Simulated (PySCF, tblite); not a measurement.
# C7H13FGe: geometry, infrared bands and NMR shifts

What infrared bands and NMR shifts should C7H13FGe (`[CH3][GeH2][CH2][C@]12C[C@H](C1)[C@@H]2F`) show?

The runs use tblite 0.8.0 and PySCF 2.14.0, with density-fitted response routines of our own; the level of theory stands in each step. All values are computed, except where a source is named. Atoms are numbered from 0 throughout.

**1. The starting structure**

22 atoms, charge 0, multiplicity 1; geometry from: force field or distance geometry start.

Bonds of the start (Å): C0–Ge1 1.93, Ge1–C2 1.96, C2–C3 1.52, C3–C4 1.53, C4–C5 1.54, C5–C6 1.54, C5–C7 1.54, C7–F8 1.40, C6–C3 1.53, C7–C3 1.54, C0–H9 1.12, C0–H10 1.11, C0–H11 1.10, Ge1–H12 1.56, Ge1–H13 1.56, C2–H14 1.11, C2–H15 1.11, C4–H16 1.12, C4–H17 1.12, C5–H18 1.11, C6–H19 1.11, C6–H20 1.11, C7–H21 1.11.

**2. Relaxing the molecule with GFN2-xTB**

The job: settings as JSON, then the geometry in Å.

```
{"job": {"kind": "relax", "xc": "GFN2-xTB", "basis": "xTB"}, "charge": 0, "multiplicity": 1}
C     -2.980200     0.601300    -0.927700
Ge    -2.309500     0.649700     0.883700
C     -0.399100     1.100400     0.896400
C      0.462500    -0.063800     0.451600
C      1.981900     0.053900     0.327100
C      1.542000    -1.380000    -0.029100
C      0.394400    -0.804600    -0.882700
C      0.649100    -1.380800     1.229000
F     -0.422300    -2.273900     1.167400
H     -4.092200     0.456500    -0.898400
H     -2.757800     1.563000    -1.431300
H     -2.524200    -0.232700    -1.485000
H     -3.077200     1.742300     1.685600
H     -2.539900    -0.718900     1.585900
H     -0.119700     1.423500     1.919600
H     -0.250600     1.958800     0.214500
H      2.560300     0.183600     1.271500
H      2.350000     0.672100    -0.531400
H      2.233200    -2.194100    -0.325800
H      0.696600    -0.219300    -1.774700
H     -0.479100    -1.479100    -1.033400
H      1.146200    -1.334000     2.220700
```

The run is started by

```
$ OMP_NUM_THREADS=1 python probes_run.py task.json out
```

The driver reads the jobs from task.json and runs them one after another.

Log:

```text
step      E/eV     max force
  0    -767.12554    3.194
  1    -767.40146    1.032
  2    -767.52654    0.695
  3    -767.57061    0.365
  4    -767.57980    0.177
  5    -767.58372    0.126
  6    -767.58865    0.260
  7    -767.59436    0.293
  8    -767.59897    0.189
  9    -767.60182    0.107
 10    -767.60374    0.105
 11    -767.60533    0.088
 12    -767.60665    0.081
 13    -767.60766    0.073
 14    -767.60840    0.051
 15    -767.60901    0.061
 16    -767.60957    0.057
 17    -767.61013    0.065
 18    -767.61071    0.056
 19    -767.61129    0.056
 20    -767.61177    0.055
 21    -767.61208    0.039
 22    -767.61229    0.032
 23    -767.61247    0.028
 24    -767.61267    0.039
 25    -767.61286    0.048
 26    -767.61303    0.043
 27    -767.61317    0.025
 28    -767.61329    0.025
 29    -767.61337    0.020
 30    -767.61344    0.018
 31    -767.61350    0.017
 32    -767.61357    0.020
 33    -767.61365    0.021
 34    -767.61373    0.018
 35    -767.61382    0.018
 36    -767.61391    0.024
 37    -767.61403    0.032
 38    -767.61417    0.029
 39    -767.61430    0.023
 40    -767.61438    0.017
 41    -767.61443    0.014
 42    -767.61449    0.019
 43    -767.61455    0.020
 44    -767.61463    0.018
 45    -767.61469    0.015
 46    -767.61474    0.018
 47    -767.61478    0.017
 48    -767.61483    0.017
 49    -767.61488    0.019
 50    -767.61496    0.023
 51    -767.61506    0.025
 52    -767.61519    0.030
 53    -767.61538    0.035
 54    -767.61563    0.044
 55    -767.61600    0.055
 56    -767.61659    0.075
 57    -767.61759    0.095
 58    -767.61920    0.114
 59    -767.62124    0.117
 60    -767.62353    0.107
 61    -767.62484    0.129
 62    -767.62527    0.154
 63    -767.62789    0.113
 64    -767.62930    0.099
 65    -767.63146    0.097
 66    -767.63301    0.093
 67    -767.63508    0.100
 68    -767.63714    0.105
 69    -767.63870    0.105
 70    -767.64062    0.080
 71    -767.64238    0.073
 72    -767.64362    0.067
 73    -767.64487    0.068
 74    -767.64586    0.061
 75    -767.64685    0.068
 76    -767.64766    0.066
 77    -767.64825    0.050
 78    -767.64866    0.051
 79    -767.64905    0.047
 80    -767.64964    0.050
 81    -767.65019    0.050
 82    -767.65087    0.050
 83    -767.65152    0.056
 84    -767.65218    0.060
 85    -767.65286    0.053
 86    -767.65353    0.043
 87    -767.65410    0.042
 88    -767.65459    0.052
 89    -767.65507    0.060
 90    -767.65550    0.044
 91    -767.65583    0.038
 92    -767.65605    0.032
 93    -767.65623    0.028
 94    -767.65645    0.031
 95    -767.65672    0.040
 96    -767.65701    0.045
 97    -767.65726    0.028
 98    -767.65746    0.026
 99    -767.65762    0.029
100    -767.65777    0.031
101    -767.65791    0.031
102    -767.65803    0.020
103    -767.65812    0.021
104    -767.65819    0.018
105    -767.65826    0.020
106    -767.65834    0.021
107    -767.65845    0.023
108    -767.65856    0.021
109    -767.65864    0.017
110    -767.65870    0.015
111    -767.65875    0.015
112    -767.65880    0.015
113    -767.65885    0.014
114    -767.65889    0.013
115    -767.65893    0.014
116    -767.65896    0.013
117    -767.65900    0.014
118    -767.65904    0.013
119    -767.65909    0.014
120    -767.65915    0.014
121    -767.65920    0.016
122    -767.65926    0.018
123    -767.65933    0.018
124    -767.65942    0.020
125    -767.65953    0.022
126    -767.65968    0.030
127    -767.65987    0.032
128    -767.66005    0.031
129    -767.66020    0.027
130    -767.66030    0.025
131    -767.66040    0.025
132    -767.66053    0.026
133    -767.66067    0.030
134    -767.66080    0.024
135    -767.66089    0.016
136    -767.66095    0.019
137    -767.66100    0.014
138    -767.66104    0.012
139    -767.66107    0.013
140    -767.66110    0.008
```

Relaxation path: (not every step is listed)

```csv
step,energy from step 0 (eV),largest force (eV/Å)
0,0.0000,3.1941
1,-0.2759,1.0316
2,-0.4010,0.6953
3,-0.4451,0.3646
4,-0.4543,0.1771
5,-0.4582,0.1264
6,-0.4631,0.2600
7,-0.4688,0.2930
8,-0.4734,0.1889
20,-0.4862,0.0546
32,-0.4880,0.0195
44,-0.4891,0.0177
56,-0.4910,0.0747
68,-0.5116,0.1050
80,-0.5241,0.0497
92,-0.5305,0.0324
104,-0.5326,0.0185
116,-0.5334,0.0135
128,-0.5345,0.0307
135,-0.5353,0.0161
136,-0.5354,0.0193
137,-0.5355,0.0145
138,-0.5355,0.0118
139,-0.5355,0.0128
140,-0.5356,0.0082
```

Distances of close pairs at the start and the end, largest changes first:

| bond | before (Å) | after (Å) | change (Å) |
| --- | --- | --- | --- |
| Ge1–H13 | 1.555 | 1.500 | -0.055 |
| Ge1–H12 | 1.558 | 1.512 | -0.046 |
| C0–H9 | 1.122 | 1.086 | -0.035 |
| C0–Ge1 | 1.932 | 1.967 | +0.035 |
| C4–H17 | 1.120 | 1.086 | -0.034 |
| Ge1–C2 | 1.963 | 1.994 | +0.031 |
| C6–H20 | 1.114 | 1.086 | -0.028 |
| C4–H16 | 1.115 | 1.089 | -0.026 |

The final coordinates are the input of the step that follows.

**3. Vibrational analysis with GFN2-xTB**

The job: settings as JSON, then the geometry in Å.

```
{"job": {"kind": "ir", "xc": "GFN2-xTB", "basis": "xTB"}, "charge": 0, "multiplicity": 1}
C     -3.039695     0.152326    -0.713841
Ge    -2.252859     0.749905     0.987222
C     -0.330810     1.262759     0.853002
C      0.516216     0.116310     0.406325
C      2.042358    -0.108056     0.522531
C      1.498720    -1.385736    -0.141428
C      0.624568    -0.472924    -1.017224
C      0.382571    -1.327082     0.902541
F     -0.818389    -1.939594     0.610121
H     -4.123885     0.148265    -0.646481
H     -2.751844     0.820946    -1.521539
H     -2.714275    -0.852823    -0.960603
H     -2.979153     1.992298     1.451119
H     -2.442081    -0.257857     2.082040
H      0.009302     1.607742     1.832010
H     -0.220964     2.097636     0.157553
H      2.452871    -0.206220     1.526358
H      2.672072     0.523633    -0.097663
H      2.060400    -2.258747    -0.452385
H      1.144494     0.136338    -1.753368
H     -0.275069    -0.913917    -1.436379
H      0.609546    -1.561357     1.943564
```

Log:

```text
mode    cm-1     km/mol
  1      61.7      0.33
  2      85.5      1.23
  3     103.2      3.39
  4     137.3      1.56
  5     158.1      1.23
  6     212.1      2.63
  7     278.1      0.74
  8     320.7      4.09
  9     380.5     23.37
 10     425.5     17.08
 11     521.3      5.28
 12     552.0      4.63
 13     583.9     32.41
 14     599.0     13.21
 15     616.3     23.30
 16     667.1    116.05
 17     724.9     37.83
 18     774.3    130.73
 19     809.1    208.25
 20     830.0     91.62
 21     859.0      3.92
 22     866.8    136.96
 23     889.7     14.61
 24     907.3      1.35
 25     961.3     11.38
 26     988.3      0.74
 27    1001.7      9.92
 28    1020.4      3.93
 29    1036.8     23.13
 30    1046.0     18.30
 31    1081.8      9.62
 32    1086.5     47.49
 33    1117.1      4.69
 34    1145.1      0.46
 35    1178.3      0.67
 36    1183.7      7.53
 37    1210.6     11.86
 38    1223.3      1.08
 39    1236.2      8.30
 40    1312.4     23.62
 41    1327.1      5.34
 42    1380.6     60.83
 43    1448.0      0.84
 44    1457.5      0.13
 45    1466.0      1.38
 46    1490.9      0.62
 47    1522.2      3.65
 48    1927.8    406.46
 49    2019.2    443.64
 50    2946.2     29.60
 51    2958.3     32.38
 52    2962.3     56.77
 53    2993.2     66.09
 54    3004.5     47.34
 55    3010.2     31.88
 56    3019.8     57.01
 57    3023.9     23.88
 58    3025.2     95.85
 59    3033.5     24.75
 60    3041.3     18.30
```

The strongest bands and the atoms that carry them (share of the mass-weighted mode):

```
cm⁻¹  km/mol                                  atoms
 667   116.0                      H12 29 %, C2 28 %
 774   130.7  C2 28 %, H15 23 %, H14 21 %, H13 14 %
 809   208.2   H9 33 %, H10 24 %, C0 15 %, H13 10 %
 830    91.6  H11 36 %, H10 19 %, C0 16 %, H12 11 %
 867   137.0                     H12 43 %, H13 43 %
1928   406.5                     H12 88 %, H13 11 %
2019   443.6                     H13 88 %, H12 10 %
3025    95.8                     H18 65 %, H17 23 %
```

**4. NMR shieldings: PBE0/pcSseg-1**

Same as in step 3 but for these lines:

```diff
@@ -1,2 +1,2 @@
-{"job": {"kind": "ir", "xc": "GFN2-xTB", "basis": "xTB"}, "charge": 0, "multiplicity": 1}
+{"job": {"kind": "nmr", "xc": "PBE0", "basis": "pcSseg-1"}, "charge": 0, "multiplicity": 1}
 C     -3.039695     0.152326    -0.713841
```

Level: GIAO PBE0/pcSseg-1 NMR shielding, non-relativistic, gas phase.

Log:

```text
coarse grid: 81112 points
cycle   1  E = -2450.2865017305  dE =  5.920e-01  |g| = 1.007e+00  |ddm| = 4.290e+00
cycle   2  E = -2450.2366085385  dE =  4.989e-02  |g| = 1.107e+00  |ddm| = 1.290e+00
cycle   3  E = -2450.3910387265  dE = -1.544e-01  |g| = 1.177e-01  |ddm| = 8.239e-01
cycle   4  E = -2450.3929498555  dE = -1.911e-03  |g| = 5.357e-02  |ddm| = 1.210e-01
cycle   5  E = -2450.3933664752  dE = -4.166e-04  |g| = 7.384e-03  |ddm| = 4.659e-02
cycle   6  E = -2450.3933772055  dE = -1.073e-05  |g| = 2.629e-03  |ddm| = 1.060e-02
cycle   7  E = -2450.3933786897  dE = -1.484e-06  |g| = 6.444e-04  |ddm| = 2.996e-03
final grid: 172936 points
cycle   8  E = -2450.3934082615  dE = -9.394e-08  |g| = 8.637e-04  |ddm| = 3.662e-03
cycle   9  E = -2450.3934081122  dE =  1.492e-07  |g| = 1.217e-03  |ddm| = 2.013e-03
cycle  10  E = -2450.3934084211  dE = -3.088e-07  |g| = 8.572e-05  |ddm| = 1.181e-03
cycle  11  E = -2450.3934084227  dE = -1.586e-09  |g| = 2.057e-05  |ddm| = 9.045e-05
cycle  12  E = -2450.3934084227  dE = -5.684e-11  |g| = 3.806e-06  |ddm| = 1.845e-05
converged SCF energy = -2450.3934084227

GIAO shielding tensors (ppm)
atom      isotropic    diamagn.    paramagn.     s11        s22        s33       span
  0 C      191.854     250.369     -58.515    188.855    190.000    196.707      7.852
  1 Ge    1478.180    2753.755   -1275.576   1381.205   1475.059   1578.276    197.071
  2 C      169.005     243.833     -74.828    157.776    161.996    187.244     29.469
  3 C      136.823     247.622    -110.799    114.027    128.909    167.533     53.507
  4 C      145.730     255.152    -109.421    127.650    141.516    168.025     40.375
  5 C      151.955     257.758    -105.803    139.664    148.318    167.883     28.219
  6 C      142.195     246.827    -104.633    125.746    149.755    151.083     25.338
  7 C       85.903     245.584    -159.680     58.756     61.868    137.085     78.329
  8 F      375.546     476.456    -100.910    348.969    375.579    402.088     53.119
  9 H       31.378      26.842       4.536     25.661     27.561     40.910     15.249
 10 H       31.454      30.778       0.676     26.483     29.029     38.849     12.366
 11 H       31.005      31.550      -0.544     25.168     30.549     37.300     12.132
 12 H       27.882      28.462      -0.580     20.800     22.465     40.381     19.580
 13 H       27.574      29.465      -1.891     20.972     23.504     38.245     17.273
 14 H       30.561      29.692       0.869     24.743     29.614     37.326     12.583
 15 H       30.563      30.144       0.419     25.282     29.485     36.922     11.641
 16 H       30.810      32.749      -1.938     26.315     27.916     38.200     11.884
 17 H       30.169      32.440      -2.271     26.253     28.294     35.960      9.707
 18 H       29.096      33.561      -4.465     24.172     24.619     38.498     14.326
 19 H       30.262      32.014      -1.752     26.582     28.383     35.820      9.238
 20 H       29.269      32.300      -3.031     24.954     29.273     33.580      8.626
 21 H       27.172      32.443      -5.271     22.769     28.193     30.552      7.783
```

Wall time 1.9 min (1 thread of Arm Neoverse N1, shared host); peak memory 1.1 GiB.

Shifts follow as δ = σ(reference) − σ, with reference shieldings (ppm) from runs at the same level and on the same kind of geometry: 1H TMS 31.72, 13C TMS 186.9, 19F CFCl3 170.9, 73Ge GeMe4 1331. The references are single molecules in the gas phase, so shifts against H2O, NH3, PH3, H3PO4 or CFCl3 are not on the usual liquid scales and can be off by tens of ppm. Atoms listed in one row are averaged.

| atoms | environment | σ (ppm) | δ (ppm) |
| --- | --- | --- | --- |
| C7 | sp3 CH bonded to F | 85.9 | 101.0 |
| C3 | quaternary sp3 carbon in a ring | 136.8 | 50.1 |
| C6 | sp3 CH2 in a ring | 142.2 | 44.7 |
| C4 | sp3 CH2 in a ring | 145.7 | 41.2 |
| C5 | sp3 CH in a ring | 152.0 | 35.0 |
| C2 | sp3 CH2 bonded to Ge | 169.0 | 17.9 |
| C0 | methyl carbon bonded to Ge | 191.9 | -4.9 |
| H21 | hydrogen on an sp3 CH bonded to F | 27.17 | 4.55 |
| H13 | hydrogen on a germanium bonded to 2 C | 27.57 | 4.14 |
| H12 | hydrogen on a germanium bonded to 2 C | 27.88 | 3.83 |
| H18 | hydrogen on an sp3 CH in a ring | 29.10 | 2.62 |
| H20 | hydrogen on an sp3 CH2 in a ring | 29.27 | 2.45 |
| H17 | hydrogen on an sp3 CH2 in a ring | 30.17 | 1.55 |
| H19 | hydrogen on an sp3 CH2 in a ring | 30.26 | 1.46 |
| H14 | hydrogen on an sp3 CH2 bonded to Ge | 30.56 | 1.16 |
| H15 | hydrogen on an sp3 CH2 bonded to Ge | 30.56 | 1.15 |
| H16 | hydrogen on an sp3 CH2 in a ring | 30.81 | 0.91 |
| H9, H10, H11 | hydrogen on a methyl carbon bonded to Ge | 31.28 | 0.44 |
| Ge1 | germanium bonded to 2 C, 2 H | 1478 | -147 |
| F8 | fluorine on an sp3 carbon | 375.5 | -204.6 |

Charges from the same density, by scheme (e):

```csv
atoms,Mulliken,IAO,Hirshfeld,ESP fit
C0,-0.56,-0.68,-0.20,-0.63
Ge1,0.37,0.64,0.33,0.62
C2,-0.33,-0.51,-0.16,-0.61
C3,-0.40,0.04,0.01,0.43
C4,-0.09,-0.27,-0.07,-0.43
C5,-0.18,-0.12,-0.03,0.04
C6,-0.08,-0.27,-0.08,-0.32
C7,0.30,0.15,0.05,-0.01
F8,-0.33,-0.32,-0.09,-0.20
```

Mayer bond orders: C0–Ge1 1.00, Ge1–C2 0.93, C2–C3 1.04, C3–C4 0.93, C4–C5 0.94, C5–C6 0.94, C5–C7 0.93, C7–F8 0.86, C6–C3 0.92, C7–C3 0.91.

Ring of atoms C3, C4, C5, C6: NICS(0) -12.5, NICS(1) -12.9, NICS(1)zz -2.4 ppm (means of both faces; NICS(1) differs between them: -20.7 and -5.2).

Ring of atoms C3, C4, C5, C7: NICS(0) -15.0, NICS(1) -19.5, NICS(1)zz -15.0 ppm (means of both faces; NICS(1) differs between them: -31.2 and -7.8).

The two faces differ (NICS(1)zz -8.3 and -21.6 ppm).

In rings of three or four atoms NICS is ruled by the nearby σ bonds, so it says little on aromaticity.

**5. Outcome**

```
                                                              quantity                                                                 value
                             strongest single infrared mode (GFN2-xTB)                                                 2019 cm⁻¹, 444 km/mol
                                          zero-point energy (GFN2-xTB)                                                        110.4 kcal/mol
                                13C shifts against TMS (PBE0/pcSseg-1)                         101.0, 50.1, 44.7, 41.2, 35.0, 17.9, -4.9 ppm
1H shifts against TMS (PBE0/pcSseg-1, means over atoms taken as alike)  4.55, 4.14, 3.83, 2.62, 2.45, 1.55, 1.46, 1.16, 1.15, 0.91, 0.44 ppm
                             73Ge shifts against GeMe4 (PBE0/pcSseg-1)                                                              -147 ppm
                              19F shifts against CFCl3 (PBE0/pcSseg-1)                                                            -204.6 ppm
```

In words: Relaxing lowered the energy by 0.536 eV in 140 steps; the close pair that moved most is Ge1–H13, from 1.555 to 1.500 Å. All 60 modes are real, so the xTB geometry is a minimum. The strongest single mode, at 2019 cm⁻¹, moves mainly H13. GFN2-xTB is a fitted tight-binding method: band positions and strengths are rough. Its intensities can rank the bands wrongly. C7 (sp3 CH bonded to F) lies farthest downfield among carbon, at 101.0 ppm; deshielded by the electronegative neighbour. The most deshielded hydrogen is H21 (hydrogen on an sp3 CH bonded to F), at 4.55 ppm: its carbon carries F, hence the downfield position. At PBE0/pcSseg-1: Shielding is most anisotropic at Ge1 (span 197 ppm, paramagnetic term -1276 ppm). Spin-orbit coupling is left out, which matters for shieldings and couplings at and beside the heavy atoms.
